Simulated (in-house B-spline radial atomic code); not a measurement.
# Ts¹⁰⁶⁺: symmetry-violating constants of one valence electron

How strongly does Ts¹⁰⁶⁺ (core [He] 2s2 2p6) respond to a weak charge, an electron EDM and a larger nucleus? Each constant is a sum over states, at Dirac-Hartree-Fock, with RPA, and on Brueckner orbitals.

The numbers are computed with an in-house B-spline radial atomic code, version 1 (Dirac-Hartree-Fock, RPA and Brueckner orbitals, sums over states, B-spline basis), except any that are marked as measured or tabulated.

### 1 The atom as given

| Property | Result |
| --- | --- |
| element | tennessine (Z = 117) |
| charge | +106 |
| closed core | [He] 2s2 2p6 |
| nucleus | mass number 294, rms radius 6.129 fm |
| note | configuration taken from the isoelectronic series |

### 2 The run

Settings:

```ini
basis_form = 2
Z = 117
core_configuration = [He] 2s2 2p6
rms_radius = 6.128898200322215
mass_number = 294
speed_of_light = 137.035999084
box_radius = 0.654
lmax = 6
intervals = 51
virtual_cutoff = 27378.0
```

Launch:

```sh
$ python run_mb.py task.json out
```

task.json holds these settings.

Main fields of the result record, rounded:

```text
status: converged
levels_used [hartree]:
  3s1/2: [-849.1225, -849.1744]
  4s1/2: [-448.3126, -448.3297]
  5s1/2: [-275.2625, -275.2704]
  3p1/2: [-838.3654, -838.4402]
  4p1/2: [-444.0256, -444.0507]
  5p1/2: [-273.1813, -273.1929]
  3p3/2: [-690.4276, -690.4668]
  4p3/2: [-384.1358, -384.1508]
  5p3/2: [-243.2617, -243.2691]
  3d3/2: [-677.9015, -677.9575]
  4d3/2: [-379.3901, -379.4073]
  5d3/2: [-241.023, -241.0309]
  3d5/2: [-652.3684, -652.4055]
  4d5/2: [-368.3439, -368.3549]
  5d5/2: [-235.2765, -235.2816]
lowest_core_excitation [hartree]: 717.887
```

Wall time 8.3 s (1 thread of Arm Neoverse N1, shared host); peak memory 0.17 GiB.

Valence levels (eV):

| state | DHF | Brueckner | shift |
| --- | --- | --- | --- |
| 3s1/2 | -23105.8 | -23107.2 | -1.41 |
| 4s1/2 | -12199.2 | -12199.7 | -0.466 |
| 5s1/2 | -7490.27 | -7490.49 | -0.214 |
| 3p1/2 | -22813.1 | -22815.1 | -2.03 |
| 4p1/2 | -12082.6 | -12083.2 | -0.684 |
| 5p1/2 | -7433.64 | -7433.96 | -0.317 |
| 3p3/2 | -18787.5 | -18788.6 | -1.07 |
| 4p3/2 | -10452.9 | -10453.3 | -0.406 |
| 5p3/2 | -6619.49 | -6619.69 | -0.201 |

### 3 Weak-charge mixing

The record's fields for this part:

```text
pnc:
  - ["4s1/2", "3s1/2", 0.3359, 0.339, 0.33962]
  - ["3d3/2", "3s1/2", 1.6164, 1.6341, 1.6381]
  - ["4p1/2", "3p1/2", 0.3277, 0.33215, 0.33305]
  - ["3p3/2", "3p1/2", 1.885, 1.9066, 1.9112]
  - ["5s1/2", "3s1/2", 0.14168, 0.14244, 0.14268]
```

Size of E1 per unit weak charge (10⁻¹¹ e bohr):

| pair of states | DHF | RPA | Brueckner + RPA |
| --- | --- | --- | --- |
| 4s1/2 – 3s1/2 | 0.3359 | 0.3390 | 0.3396 |
| 3d3/2 – 3s1/2 | 1.616 | 1.634 | 1.638 |
| 4p1/2 – 3p1/2 | 0.3277 | 0.3322 | 0.3331 |
| 3p3/2 – 3p1/2 | 1.885 | 1.907 | 1.911 |
| 5s1/2 – 3s1/2 | 0.1417 | 0.1424 | 0.1427 |

### 4 Electron EDM and scalar-pseudoscalar coupling

In the record:

```text
edm:
  - ["3s1/2", 2165.4, 2188.6, 2194.0, -20.74, -20.967, -21.018]
  - ["4s1/2", 4328.6, 4387.1, 4396.4, -41.731, -42.3, -42.389]
  - ["3p1/2", -2197.9, -2221.5, -2226.8, 21.055, 21.284, 21.336]
  - ["4p1/2", -4373.9, -4433.1, -4442.3, 42.17, 42.745, 42.835]
```

Enhancement factor of the electron EDM:

| state | DHF | RPA | Brueckner + RPA |
| --- | --- | --- | --- |
| 3s1/2 | 2165 | 2189 | 2194 |
| 4s1/2 | 4329 | 4387 | 4396 |
| 3p1/2 | -2198 | -2222 | -2227 |
| 4p1/2 | -4374 | -4433 | -4442 |

### 5 Response to the nuclear radius

In the record:

```text
field_shift [state, GHz/fm^2 (three levels)]:
  - ["3s1/2", 631270.0, 623000.0, 623190.0]
  - ["4s1/2", 249640.0, 246230.0, 246290.0]
  - ["3p1/2", 183600.0, 163560.0, 163630.0]
  - ["4p1/2", 75573.0, 67910.0, 67934.0]
  - ["3p3/2", 1.3325, -8098.4, -8100.3]
  - ["4p3/2", 0.61323, -3360.5, -3361.1]
  - ["3d3/2", 0.026786, -5184.6, -5185.9]
  - ["4d3/2", 0.016708, -2162.8, -2163.0]
  - ["3d5/2", 4.8745e-07, -3457.2, -3457.7]
  - ["4d5/2", 3.2703e-07, -1492.3, -1492.4]
```

Field-shift constants (GHz/fm²):

| state | DHF | RPA | Brueckner + RPA |
| --- | --- | --- | --- |
| 3s1/2 | 631270 | 623000 | 623190 |
| 4s1/2 | 249640 | 246230 | 246290 |
| 3p1/2 | 183600 | 163560 | 163630 |
| 4p1/2 | 75573 | 67910 | 67934 |
| 3p3/2 | 1.333 | -8098 | -8100 |
| 4p3/2 | 0.6132 | -3360 | -3361 |
| 3d3/2 | 0.02679 | -5185 | -5186 |
| 4d3/2 | 0.01671 | -2163 | -2163 |

### 6 Outcome

| quantity | value |
| --- | --- |
| E1 (4s1/2 – 3s1/2) per unit weak charge | 0.3396 × 10⁻¹¹ e bohr |
| EDM enhancement, 3s1/2 | 2194 |
| atomic EDM per C_SP and nucleon, 3s1/2 | -21.02 × 10⁻²⁰ e cm |
| field shift, 3s1/2 | 623190 GHz/fm² |

In words: The 4s1/2 – 3s1/2 amplitude changes by +0.92 % from DHF to RPA and by +0.18 % more on Brueckner orbitals. The EDM enhancement of 3s1/2 is 2194, so in that state the EDM exceeds the electron's own. These effects come from s and p1/2 electrons at the nucleus and grow steeply with Z. 3p3/2 has no density at the nucleus, so its DHF field shift is near zero; the RPA value, -8098 GHz/fm², comes from the core's response and has the opposite sign to that of the s states. Breit, QED, the neutron skin and higher orders are left out.
